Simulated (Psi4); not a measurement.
# GeSiH4O (SMILES [SiH3][O][GeH]), step by step

Aim: a structure relaxation (singlet GeSiH4O, PBE0/def2-TZVPD), then a single-point energy (doublet GeSiH4O+, UPBE0/def2-TZVPD), then a geometry optimisation (doublet GeSiH4O+, UPBE0/def2-TZVPD), then the energy (doublet GeSiH4O−, UPBE0/def2-TZVPD), then a geometry optimisation (doublet GeSiH4O−, UPBE0/def2-TZVPD) of GeH4OSi. 

The calculation is run with Psi4 1.11.

## 1. The structure to begin with

The species is GeSiH4O (7 atoms), meant as a singlet with charge 0. As SMILES, `[SiH3][O][GeH]`. The coordinates come from a PBE0-D4/def2-TZVP relaxation. This is one conformer, not always the lowest. The run starts from this shape.

Bond lengths: Si1–O2 1.643 Å, O2–Ge3 1.789 Å, Si1–H4 1.490 Å, Si1–H5 1.485 Å, Si1–H6 1.485 Å, Ge3–H7 1.605 Å. Angles: Si1–O2–Ge3 134.1°, O2–Si1–H4 110.8°, O2–Si1–H5 109.3°, O2–Si1–H6 109.3°, O2–Ge3–H7 93.5°, H4–Si1–H5 109.1°, H4–Si1–H6 109.1°, H5–Si1–H6 109.4°.

## 2. A structure relaxation at PBE0/def2-TZVPD (density fitting) (run 1)

run.py

```python
import psi4

psi4.set_memory(1600000000)
psi4.set_num_threads(1)
psi4.set_output_file('geh4osi.out', False)

geom = psi4.geometry("""
0 1
Si    -0.741700     0.650900    -0.296500
O      0.533500    -0.139300     0.373700
Ge     1.261400    -1.756200     0.134200
H     -1.409200    -0.197600    -1.323800
H     -0.260900     1.901300    -0.937500
H     -1.722500     0.988100     0.766400
H      2.400800    -1.515100     1.238000
symmetry c1
""")

options = {'basis': 'def2-TZVPD', 'reference': 'rks'}
psi4.set_options(options)

E = psi4.optimize("pbe0", molecule=geom)
print(f'pbe0 energy: {E:.10f} Eh')
print(geom.to_string(dtype='xyz', units='Angstrom'))
```

Started as:

```
$ python run.py
```

geh4osi.out:

```text
Psi4 1.11 release

gradient() will perform analytic gradient computation.

   => Loading Basis Set <=

    Name: DEF2-TZVPD
    Role: ORBITAL
    Keyword: BASIS

         ---------------------------------------------------------
                                   SCF
                              RKS Reference
                        1 Threads,   1525 MiB Core
         ---------------------------------------------------------

  ==> Geometry <==

    Molecular point group: c1
    Full point group: C1

    Geometry (in Angstrom), charge = 0, multiplicity = 1:

       Center              X                  Y                   Z               Mass
    ------------   -----------------  -----------------  -----------------  -----------------
         SI          -1.398069573576     1.574853282468    -0.356729597656    27.976926534650
         O           -0.122869573576     0.784653282468     0.313470402344    15.994914619570
         GE           0.605030426424    -0.832246717532     0.073970402344    73.921177761000
         H           -2.065569573576     0.726353282468    -1.384029597656     1.007825032230
         H           -0.917269573576     2.825253282468    -0.997729597656     1.007825032230
         H           -2.378869573576     1.912053282468     0.706170402344     1.007825032230
         H            1.744430426424    -0.591146717532     1.177770402344     1.007825032230

  Running in c1 symmetry.

  Rotational constants: A =      1.23135  B =      0.07065  C =      0.06843 [cm^-1]
  Rotational constants: A =  36914.80296  B =   2118.17728  C =   2051.36394 [MHz]
  Nuclear repulsion =  234.942274114207038

  Charge       = 0
  Multiplicity = 1
  Electrons    = 58
  Nalpha       = 29
  Nbeta        = 29

  ==> Algorithm <==

  SCF Algorithm Type is DF.
  DIIS enabled.
  MOM disabled.
  Fractional occupation disabled.
  Guess Type is SAD.
  Energy threshold   = 1.00e-08
  Density threshold  = 1.00e-08
  Integral threshold = 1.00e-12

  ==> Primary Basis <==

  Basis Set: DEF2-TZVPD
    Blend: DEF2-TZVPD
    Number of shells: 67
    Number of basis functions: 173
    Number of Cartesian functions: 193
    Spherical Harmonics?: true
    Max angular momentum: 3

  ==> DFT Potential <==

   => LibXC <=

    Version 7.1.2

   => Composite Functional: PBE0 <=

    PBE0 Hyb-GGA Exchange-Correlation Functional

    Deriv               =              1
    GGA                 =           TRUE
    Meta                =          FALSE

    Exchange Hybrid     =           TRUE
    MP2 Hybrid          =          FALSE

   => Exchange Functionals <=

    0.7500   Perdew, Burke & Ernzerhof

   => Exact (HF) Exchange <=

    0.2500               HF

   => Correlation Functionals <=

    1.0000   Perdew, Burke & Ernzerhof

   => LibXC Density Thresholds  <==

    XC_HYB_GGA_XC_PBEH:  1.00E-15

   => Molecular Quadrature <=

    Radial Scheme          =       TREUTLER
    Pruning Scheme         =           NONE
    Nuclear Scheme         =       TREUTLER

    Blocking Scheme        =         OCTREE
    BS radius alpha        =              1
    Pruning alpha          =              1
    Radial Points          =             75
    Spherical Points       =            302
    Total Points           =         152809
    Total Blocks           =           1186
    Max Points             =            256
    Max Functions          =            167
    Weights Tolerance      =       1.00E-15

   => Loading Basis Set <=

    Name: (DEF2-TZVPD AUX)
    Role: JKFIT
    Keyword: DF_BASIS_SCF

  ==> Integral Setup <==

  DFHelper Memory: AOs need 0.128 GiB; user supplied 0.513 GiB.
  SCF_SUBTYPE=INCORE selected. In-core MEM_DF algorithm will be used.
  Using in-core AOs.

  ==> MemDFJK: Density-Fitted J/K Matrices <==

    J tasked:                   Yes
    K tasked:                   Yes
    wK tasked:                   No
    Memory [MiB]:               524
    Algorithm:                 Core
    Schwarz Cutoff:           1E-12
    Mask sparsity (%):       2.4725
    Fitting Condition:        1E-10

   => Auxiliary Basis Set <=

  Basis Set: (DEF2-TZVPD AUX)
    Blend: DEF2-UNIVERSAL-JKFIT
    Number of shells: 147
    Number of basis functions: 543
    Number of Cartesian functions: 699
    Spherical Harmonics?: true
    Max angular momentum: 5

  Cached 100.0% of DFT collocation blocks in 0.605 [GiB].

  Minimum eigenvalue in the overlap matrix is 2.0258101745E-04.
  Reciprocal condition number of the overlap matrix is 2.4196005470E-05.
    Using symmetric orthogonalization.

  ==> Pre-Iterations <==

  SCF Guess: Superposition of Atomic Densities via on-the-fly atomic UHF (no occupation information).

   -------------------------
    Irrep   Nso     Nmo
   -------------------------
     A        173     173
   -------------------------
    Total     173     173
   -------------------------

  ==> Iterations <==

                           Total Energy        Delta E     RMS |[F,P]|

   @DF-RKS iter SAD: -2439.94750924855680   -2.43995e+03   0.00000e+00
[... 1 line left out ...]
   @DF-RKS iter   2: -2439.72193313781327    2.54706e+00   3.14822e-02 ADIIS/DIIS
[... 1 line left out ...]
   @DF-RKS iter   4: -2443.70502679554420    3.76480e-03   1.27022e-03 ADIIS/DIIS
[... 1 line left out ...]
   @DF-RKS iter   6: -2443.72309223975935   -4.10945e-04   3.46037e-05 DIIS
[... 1 line left out ...]
   @DF-RKS iter   8: -2443.72310746586300   -6.14376e-07   1.06253e-06 DIIS
[... 1 line left out ...]
   @DF-RKS iter  10: -2443.72310747888014   -4.64297e-10   3.53414e-08 DIIS
[... 1 line left out ...]
  Energy and wave function converged.
[... 31 lines left out ...]
  @DF-RKS Final Energy: -2443.72310747890469
[... 4 lines left out ...]
    One-Electron Energy =               -3870.6703585598520476
[... 1 line left out ...]
    DFT Exchange-Correlation Energy =     -82.7601942985831442
[... 1 line left out ...]
    VV10 Nonlocal Energy =                  0.0000000000000000
[... 15 lines left out ...]
 Dipole X            :          9.1193174           -9.0938067            0.0255107
[... 1 line left out ...]
 Dipole Z            :          1.0408894           -1.1663705           -0.1254810
[... 160 lines left out ...]
	                                 ==> Convergence Check <==
[... 6 lines left out ...]
	   Step    Total Energy     Delta E     Max Force     RMS Force      Max Disp      RMS Disp   ~
[... 143 lines left out ...]
    Weights Tolerance      =       1.00E-15
[... 64 lines left out ...]
   @DF-RKS iter   0: -2443.72298985690077   -2.44372e+03   1.73674e-05
[... 1 line left out ...]
   @DF-RKS iter   2: -2443.72310762105235    5.46749e-07   8.26942e-06 DIIS
[... 1 line left out ...]
   @DF-RKS iter   4: -2443.72310843029982   -6.88215e-09   1.53208e-07 DIIS
[... 1 line left out ...]
   @DF-RKS iter   6: -2443.72310843058176   -5.00222e-12   1.24293e-08 DIIS
[... 1 line left out ...]
  Energy and wave function converged.
[... 31 lines left out ...]
  @DF-RKS Final Energy: -2443.72310843058676
[... 4 lines left out ...]
    One-Electron Energy =               -3870.4986441572091280
[... 1 line left out ...]
    DFT Exchange-Correlation Energy =     -82.7597186375461575
[... 1 line left out ...]
    VV10 Nonlocal Energy =                  0.0000000000000000
[... 15 lines left out ...]
 Dipole X            :          9.1265725           -9.1010573            0.0255152
[... 1 line left out ...]
 Dipole Z            :          1.0440259           -1.1695198           -0.1254939
[... 12 lines left out ...]
    Molecular point group: c1
    Full point group: C1

    Geometry (in Angstrom), charge = 0, multiplicity = 1:

       Center              X                  Y                   Z               Mass
    ------------   -----------------  -----------------  -----------------  -----------------
         SI          -1.399158544385     1.575118825410    -0.357262535827    27.976926534650
         O           -0.123208972237     0.784909078330     0.313404728117    15.994914619570
         GE           0.605550221261    -0.832383696056     0.074200563966    73.921177761000
         H           -2.066347280283     0.726139389660    -1.384370466840     1.007825032230
         H           -0.918467470664     2.825683843158    -0.998281580932     1.007825032230
         H           -2.379922184443     1.912460473686     0.705852684998     1.007825032230
         H            1.744949140388    -0.593154640781     1.177935758483     1.007825032230

  Nuclear repulsion =  234.855867362815957

  ==> Basis Set <==

  Basis Set: DEF2-TZVPD
    Blend: DEF2-TZVPD
    Number of shells: 67
    Number of basis functions: 173
    Number of Cartesian functions: 193
    Spherical Harmonics?: true
    Max angular momentum: 3

  ==> DFJKGrad: Density-Fitted SCF Gradients <==

    Gradient:                    1
    J tasked:                  Yes
    K tasked:                  Yes
    wK tasked:                  No
    Integrals threads:           1
    Memory [MiB]:             1144
    Schwarz Cutoff:          1E-12
    Fitting Condition:       1E-10

   => Auxiliary Basis Set <=

  Basis Set: (DEF2-TZVPD AUX)
    Blend: DEF2-UNIVERSAL-JKFIT
    Number of shells: 147
    Number of basis functions: 543
    Number of Cartesian functions: 699
    Spherical Harmonics?: true
    Max angular momentum: 5

  ==> DFT Potential <==

   => LibXC <=

    Version 7.1.2

   => Composite Functional: PBE0 <=

    PBE0 Hyb-GGA Exchange-Correlation Functional

    Deriv               =              1
    GGA                 =           TRUE
    Meta                =          FALSE

    Exchange Hybrid     =           TRUE
    MP2 Hybrid          =          FALSE

   => Exchange Functionals <=

    0.7500   Perdew, Burke & Ernzerhof

   => Exact (HF) Exchange <=

    0.2500               HF

   => Correlation Functionals <=

    1.0000   Perdew, Burke & Ernzerhof

   => LibXC Density Thresholds  <==

    XC_HYB_GGA_XC_PBEH:  1.00E-15

   => Molecular Quadrature <=

    Radial Scheme          =       TREUTLER
    Pruning Scheme         =           NONE
    Nuclear Scheme         =       TREUTLER

    Blocking Scheme        =         OCTREE
    BS radius alpha        =              1
    Pruning alpha          =              1
    Radial Points          =             75
    Spherical Points       =            302
    Total Points           =         152808
    Total Blocks           =           1187
    Max Points             =            256
    Max Functions          =            167
    Weights Tolerance      =       1.00E-15

  -Total Gradient:
     Atom            X                  Y                   Z
    ------   -----------------  -----------------  -----------------
       1        0.000147172195    -0.000063661589     0.000095822904
       2       -0.000155014733     0.000074836967    -0.000098600047
       3        0.000026879551     0.000008089604     0.000030138441
       4       -0.000019312845     0.000001599344    -0.000017112234
       5       -0.000012028391     0.000004488342    -0.000019373414
       6       -0.000023105322    -0.000001826507    -0.000008220449
       7        0.000003517872    -0.000034387235    -0.000015307475

	total time  =          6 seconds =       0.10 minutes

    			-----------------------------------------

    			 OPTKING 3.0: for geometry optimizations

    			        with contributions from

    			-----------------------------------------

	                            ===> Fragment 1 <==

	 Z (Atomic Numbers)          Masses                          Geom
	      14.000000            27.976927         -2.64402645  2.97654320 -0.67512835
	       8.000000            15.994915         -0.23283121  1.48326319  0.59224910
	      32.000000            73.921178          1.14432407 -1.57297722  0.14021874
	       1.000000             1.007825         -3.90483044  1.37220458 -2.61608104
	       1.000000             1.007825         -1.73565197  5.33976858 -1.88647878
	       1.000000             1.007825         -4.49740113  3.61402652  1.33386826
	       1.000000             1.007825          3.29747598 -1.12089982  2.22597598

	 - Coordinate -           - BOHR/RAD -       - ANG/DEG -
	 R(1,2)           =         3.106444           1.643859
	 R(1,4)           =         2.816172           1.490254
	 R(1,5)           =         2.806661           1.485221
[... 14 lines of this table left out ...]
	 D(3,2,1,6)       =         2.096586         120.125549

	        --- Internal Coordinate Step in ANG or DEG, aJ/ANG or AJ/DEG ---
	-------------------------------------------------------------------------------
	           Coordinate      Previous         Force          Change          New
	           ----------      --------        ------          ------        ------
	               R(1,2)       1.64386        0.00115        0.00023       1.64409
	               R(1,4)       1.49025       -0.00011       -0.00004       1.49021
	               R(1,5)       1.48522       -0.00007       -0.00002       1.48520
[... 14 lines of this table left out ...]
	           D(3,2,1,6)     120.12555        0.00000        0.01092     120.13647
	-------------------------------------------------------------------------------

	                                 ==> Convergence Check <==

	Measures of convergence in internal coordinates in au.

	Criteria marked as inactive (o), active & met (*), and active & unmet ( ).

	----------------------------------------------------------------------------------------------
	   Step    Total Energy     Delta E     Max Force     RMS Force      Max Disp      RMS Disp
	----------------------------------------------------------------------------------------------
	  Convergence Criteria     1.00e-06 *    3.00e-04 *             o    1.20e-03 *             o
	----------------------------------------------------------------------------------------------
	     2   -2443.72310843   -9.52e-07 *    1.40e-04 *    4.44e-05 o    5.34e-04 *    1.95e-04 o  ~
	----------------------------------------------------------------------------------------------

Next Geometry in Ang
	Fragment 1 (Ang)

	   Si  -1.3992233851   1.5750964107  -0.3573326674
	    O  -0.1230970224   0.7847752292   0.3134354636
	   Ge   0.6055483673  -0.8325208161   0.0740025084
	    H  -2.0663401967   0.7260497710  -1.3843696999
	    H  -0.9183528642   2.8256618015  -0.9981741004
	    H  -2.3797588029   1.9124731691   0.7059592194
	    H   1.7446188137  -0.5927622920   1.1779584281

    Final optimized geometry and variables:
    Molecular point group: c1
    Full point group: C1

    Geometry (in Angstrom), charge = 0, multiplicity = 1:

    SI          -1.399158544385     1.575118825410    -0.357262535827
    O           -0.123208972237     0.784909078330     0.313404728117
    GE           0.605550221261    -0.832383696056     0.074200563966
    H           -2.066347280283     0.726139389660    -1.384370466840
    H           -0.918467470664     2.825683843158    -0.998281580932
    H           -2.379922184443     1.912460473686     0.705852684998
    H            1.744949140388    -0.593154640781     1.177935758483
```

On the terminal:

```text
Optimizer: Optimization complete!
pbe0 energy: -2443.7231084306 Eh
7
0 1 GeH4OSi
Si                   -1.399158544385     1.575118825410    -0.357262535827
O                    -0.123208972237     0.784909078330     0.313404728117
Ge                    0.605550221261    -0.832383696056     0.074200563966
H                    -2.066347280283     0.726139389660    -1.384370466840
H                    -0.918467470664     2.825683843158    -0.998281580932
H                    -2.379922184443     1.912460473686     0.705852684998
H                     1.744949140388    -0.593154640781     1.177935758483
```

Run time: 41 s. Hardware: 1 thread of Intel Xeon Platinum 8259CL at 2.50GHz (Skylake/Cascade Lake), shared host; peak memory 1 GiB.

After the run. Bond lengths: Si1–O2 1.644 Å, O2–Ge3 1.790 Å, Si1–H4 1.490 Å, Si1–H5 1.485 Å, Si1–H6 1.485 Å, Ge3–H7 1.604 Å. Angles: Si1–O2–Ge3 134.1°, O2–Si1–H4 110.8°, O2–Si1–H5 109.2°, O2–Si1–H6 109.3°, O2–Ge3–H7 93.6°, H4–Si1–H5 109.1°, H4–Si1–H6 109.1°, H5–Si1–H6 109.4°.

## 3. The doublet cation: the energy at UPBE0/def2-TZVPD (density fitting) (run 2)

input.inp

```
memory 1.6 GB

molecule molecule1 {
  1 2
  Si
  O 1 1.64386
  Ge 2 1.789957 1 134.09336
  H 1 1.490255 2 110.7836 3 -0.08153
  H 1 1.485221 4 109.09371 2 120.2965
  H 1 1.485231 5 109.35434 4 -119.23929
  H 3 1.604273 2 93.58237 1 -179.98538
  symmetry c1
}

set {
  basis def2-TZVPD
  reference uks
}

result, w = energy('pbe0', return_wfn=True)
```

Started as:

```
$ psi4 input.inp input.out -n 1
```

input.out (excerpt; [...] marks lines left out):

```text
[...]
  Running in c1 symmetry.
[...]
  Nuclear repulsion =  234.855797068801763
[...]
  Multiplicity = 2
[...]
  Nalpha       = 29
  Nbeta        = 28
[...]
    Number of basis functions: 173
[...]
   @DF-UKS iter   1: -2442.12578620056001   -2.17988e+00   1.68320e-02 DIIS/ADIIS
[...]
   @DF-UKS iter  10: -2443.39046159114423   -5.38466e-08   5.75448e-07 DIIS
[...]
   @S^2 Observed:                7.594997343E-01
[...]
  @DF-UKS Final Energy: -2443.39046159114423
   => Energetics <=
    Nuclear Repulsion Energy =            234.8557970688017633
    One-Electron Energy =               -3856.1997544694877433
    Two-Electron Energy =                1260.4873032190278082
    DFT Exchange-Correlation Energy =     -82.5338074094863430
    Empirical Dispersion Energy =           0.0000000000000000
    VV10 Nonlocal Energy =                  0.0000000000000000
    Total Energy =                      -2443.3904615911442306
[...]
```

Run time: 28 s. Hardware: 1 thread of Intel Xeon Platinum 8259CL at 2.50GHz (Skylake/Cascade Lake), shared host; peak memory 0.98 GiB.

(Continued in part 2 of 3.)
